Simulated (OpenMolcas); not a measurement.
# Cm³⁺ in CsCaF3: CASSCF levels and susceptibility, part 2 of 2

Which state of Cm³⁺ lies lowest among these ligands, how large is the field, and what χT follows?

OpenMolcas 26.06; ANO-RCC-VDZP, DKH2, active space 7 electrons in 7 orbitals (5f), orbitals: highest spin of each parity. Surroundings: its 6 nearest fluoride ions at 2.274 Å, on the cation site of CsCaF3 (a = 4.526 Å). The rest of the host is ab initio model potentials to 7.6 Å, with orthogonalisation functions on the cations behind the ligands, and point charges beyond; the distance is set by hand, nothing relaxes, and no local charge compensation is placed. Ligand basis ANO-RCC-VDZP. Earlier steps stand in the parts before.

## (6) RASSI: spin-orbit coupling between the states

a.inp

```
&RASSI
NrOfJobIphs=2 1 21
1
1 2 3 4 5 6 7 8 9 10 11 12 13 14 15 16 17 18 19 20 21
IphNames
JOB001
JOB002
EJob
SpinOrbit
DIPRint=1.0
SOCoupling=1000.0
Subsets=2
Property=9
'ANGMOM' 1 'ANGMOM' 2 'ANGMOM' 3 'MLTPL  1' 1 'MLTPL  1' 2 'MLTPL  1' 3
'AMFI' 1 'AMFI' 2 'AMFI' 3
SOProperty=3
'ANGMOM' 1 'ANGMOM' 2 'ANGMOM' 3
```

Launch:

```
> OMP_NUM_THREADS=1 MOLCAS_MEM=2457 MOLCAS_PROJECT=a pymolcas a.inp > a.log
```

Standard output:

```text
SPIN-FREE ENERGIES:
  (Shifted by EMIN (a.u.) =     -31790.4640003990)

 SF State       Relative EMIN(au)   Rel lowest level(eV)    D:o, cm**(-1)

     1             0.0000000000        0.0000000000              0.0000
     2             0.1375617641        3.7432462970          30191.3175
     3             0.1375617641        3.7432462970          30191.3175
     4             0.1375617641        3.7432462970          30191.3175
     5             0.1445627407        3.9337525753          31727.8542
     6             0.1445627407        3.9337525753          31727.8542
     7             0.1445627407        3.9337525753          31727.8542
     8             0.1447144769        3.9378815275          31761.1565
     9             0.1455669506        3.9610785182          31948.2528
    10             0.1455669506        3.9610785182          31948.2528
    11             0.1455669506        3.9610785182          31948.2528
    12             0.1461842115        3.9778750411          32083.7259
    13             0.1468481115        3.9959406811          32229.4351
    14             0.1468481115        3.9959406811          32229.4351
    15             0.1468481115        3.9959406811          32229.4351
    16             0.1472567185        4.0070594443          32319.1140
    17             0.1472567185        4.0070594443          32319.1140
    18             0.1618211592        4.4033780660          35515.6393
    19             0.1618211592        4.4033780660          35515.6393
    20             0.1618211592        4.4033780660          35515.6393
    21             0.1634565241        4.4478786117          35874.5604
    22             0.1634565241        4.4478786117          35874.5604
     Dipole printing threshold changed to   1.00000000E+00
Eigenvalues of complex Hamiltonian:
   -----------------------------------
  (Shifted by EMIN (a.u.) =     -31790.4640003990)

 SO State       Relative EMIN(au)   Rel lowest level(eV)    D:o, cm**(-1)

     1            -0.0179793546        0.0000000000              0.0000
     2            -0.0179793546        0.0000000000              0.0000
     3            -0.0179712204        0.0002213410              1.7852
     4            -0.0179712204        0.0002213410              1.7852
     5            -0.0179712204        0.0002213410              1.7852
     6            -0.0179712204        0.0002213410              1.7852
     7            -0.0179572122        0.0006025237              4.8597
     8            -0.0179572122        0.0006025237              4.8597
     9             0.1189411634        3.7257971004          30050.5802
    10             0.1189411634        3.7257971004          30050.5802
    11             0.1206931887        3.7734721373          30435.1053
    12             0.1206931888        3.7734721385          30435.1053
    13             0.1206931887        3.7734721373          30435.1053
    14             0.1206931888        3.7734721385          30435.1053
    15             0.1272047173        3.9506598555          31864.2206
    16             0.1272047172        3.9506598539          31864.2206
    17             0.1272047172        3.9506598539          31864.2206
    18             0.1272047173        3.9506598555          31864.2206
    19             0.1317057900        4.0731402839          32852.0919
    20             0.1317057900        4.0731402839          32852.0919
    21             0.1320277156        4.0819003254          32922.7464
    22             0.1320277156        4.0819003257          32922.7464
    23             0.1320277156        4.0819003254          32922.7464
    24             0.1320277156        4.0819003257          32922.7464
    25             0.1322517532        4.0879967008          32971.9170
    26             0.1322517532        4.0879967008          32971.9170
    27             0.1430392362        4.3815390658          35339.4958
    28             0.1430392362        4.3815390658          35339.4958
    29             0.1432449092        4.3871357131          35384.6359
    30             0.1432449092        4.3871357124          35384.6358
    31             0.1432449092        4.3871357124          35384.6358
    32             0.1432449092        4.3871357131          35384.6359
    33             0.1433421014        4.3897804474          35405.9671
    34             0.1433421014        4.3897804474          35405.9671
    35             0.1436092525        4.3970500003          35464.6000
    36             0.1436092525        4.3970499998          35464.6000
    37             0.1436092525        4.3970500003          35464.6000
    38             0.1436092525        4.3970499998          35464.6000
    39             0.1438458512        4.4034881791          35516.5274
    40             0.1438458512        4.4034881791          35516.5274
    41             0.1440224676        4.4082941552          35555.2902
Weights of the five most important spin-orbit-free states for each spin-orbit state.

 SO State  Total energy (au)           Spin-free states, spin, and weights
 -------------------------------------------------------------------------------------------------------
    1        -0.017979       1 3.5  0.8918    2 2.5  0.0318    3 2.5  0.0318    4 2.5  0.0318   11 2.5  0.0034
    2        -0.017979       1 3.5  0.8918    2 2.5  0.0318    3 2.5  0.0318    4 2.5  0.0318   11 2.5  0.0034
    3        -0.017971       1 3.5  0.8919    2 2.5  0.0371    3 2.5  0.0350    4 2.5  0.0232   11 2.5  0.0039
    4        -0.017971       1 3.5  0.8919    4 2.5  0.0404    3 2.5  0.0277    2 2.5  0.0273    9 2.5  0.0042
    5        -0.017971       1 3.5  0.8919    4 2.5  0.0403    3 2.5  0.0287    2 2.5  0.0264    9 2.5  0.0042
    6        -0.017971       1 3.5  0.8919    2 2.5  0.0364    3 2.5  0.0357    4 2.5  0.0233   11 2.5  0.0038
    7        -0.017957       1 3.5  0.8921    4 2.5  0.0318    3 2.5  0.0318    2 2.5  0.0318    9 2.5  0.0033
    8        -0.017957       1 3.5  0.8921    4 2.5  0.0318    3 2.5  0.0318    2 2.5  0.0318    9 2.5  0.0033
    9         0.118941       4 2.5  0.2087    2 2.5  0.2087    3 2.5  0.2087   18 2.5  0.0972   20 2.5  0.0972
   10         0.118941       4 2.5  0.2087    2 2.5  0.2087    3 2.5  0.2087   18 2.5  0.0972   20 2.5  0.0972
   11         0.120693       4 2.5  0.3976    2 2.5  0.1791    3 2.5  0.0951   19 2.5  0.0809   22 2.5  0.0643
   12         0.120693       3 2.5  0.3527    2 2.5  0.2688   18 2.5  0.0904   21 2.5  0.0643   22 2.5  0.0625
```

These steps took 1.7 min in all on 1 thread of Arm Neoverse V1, shared host.

States without spin-orbit coupling:

```
state  degeneracy  E (cm-1)
  8A1           1         0
```

With spin-orbit coupling:

```json
{"E (cm-1)": "0.0", "Degeneracy": "2", "Label": "Γ6", "2S+1": "8", "J": "3.50", "abs mJ (%)": "1/2 (58)", "g": "4.60 4.60 4.60"}
{"E (cm-1)": "1.8", "Degeneracy": "4", "Label": "Γ8", "2S+1": "8", "J": "3.50", "abs mJ (%)": "3/2 (37)", "g": ""}
{"E (cm-1)": "4.9", "Degeneracy": "2", "Label": "Γ7", "2S+1": "8", "J": "3.50", "abs mJ (%)": "5/2 (75)", "g": "5.91 5.91 5.91"}
```

The table of states holds 1 of 10 computed; the rest, higher up, is left out. Principal g values are given for doublets only; a zero marks a field direction without first-order Zeeman splitting.

Powder χT (cm³ K/mol): 6.88 at 2 K, 7.48 at 5 K, 7.60 at 10 K, 7.64 at 20 K, 7.65 at 50 K, 7.65 at 100 K, 7.65 at 150 K, 7.65 at 200 K, 7.65 at 250 K, 7.65 at 300 K.

The orbitals of the open shell are 98 to 100 % metal; the Mulliken charge of the metal is +2.45 e.

Stevens parameters of the J = 7/2 multiplet, 5 cm⁻¹ wide (cm⁻¹): B40 = -2.536e-03, B44 = -1.268e-02, B60 = -8.933e-07, B64 = 1.876e-05.

## (7) Results

The summary covers parts 1 to 2.

```
                 quantity                            value
                   method                           CASSCF
   spin-free ground state  8A1, 1-fold in its orbital part
             lowest level  2-fold Γ6, g = 4.60, 4.60, 4.60
               next level                         1.8 cm⁻¹
              χT at 300 K                   7.65 cm³ K/mol
effective moment at 300 K                          7.82 μB
```

The spin-free ground state (8A1) comes to 100 % from free-ion S terms and keeps the highest spin of the shell. The sextets, quartets rest on orbitals optimised for another spin in at least one step, which raises them against the optimised states. Not all states of the active space went into the spin-orbit step. Terms of lower spin are left out of the spin-orbit mixing, so the small splitting that they give the half-filled shell's ground term is missing or unsound. High states of lower spin are left out of the spin-orbit mixing, so the order of close 5f levels may be wrong.
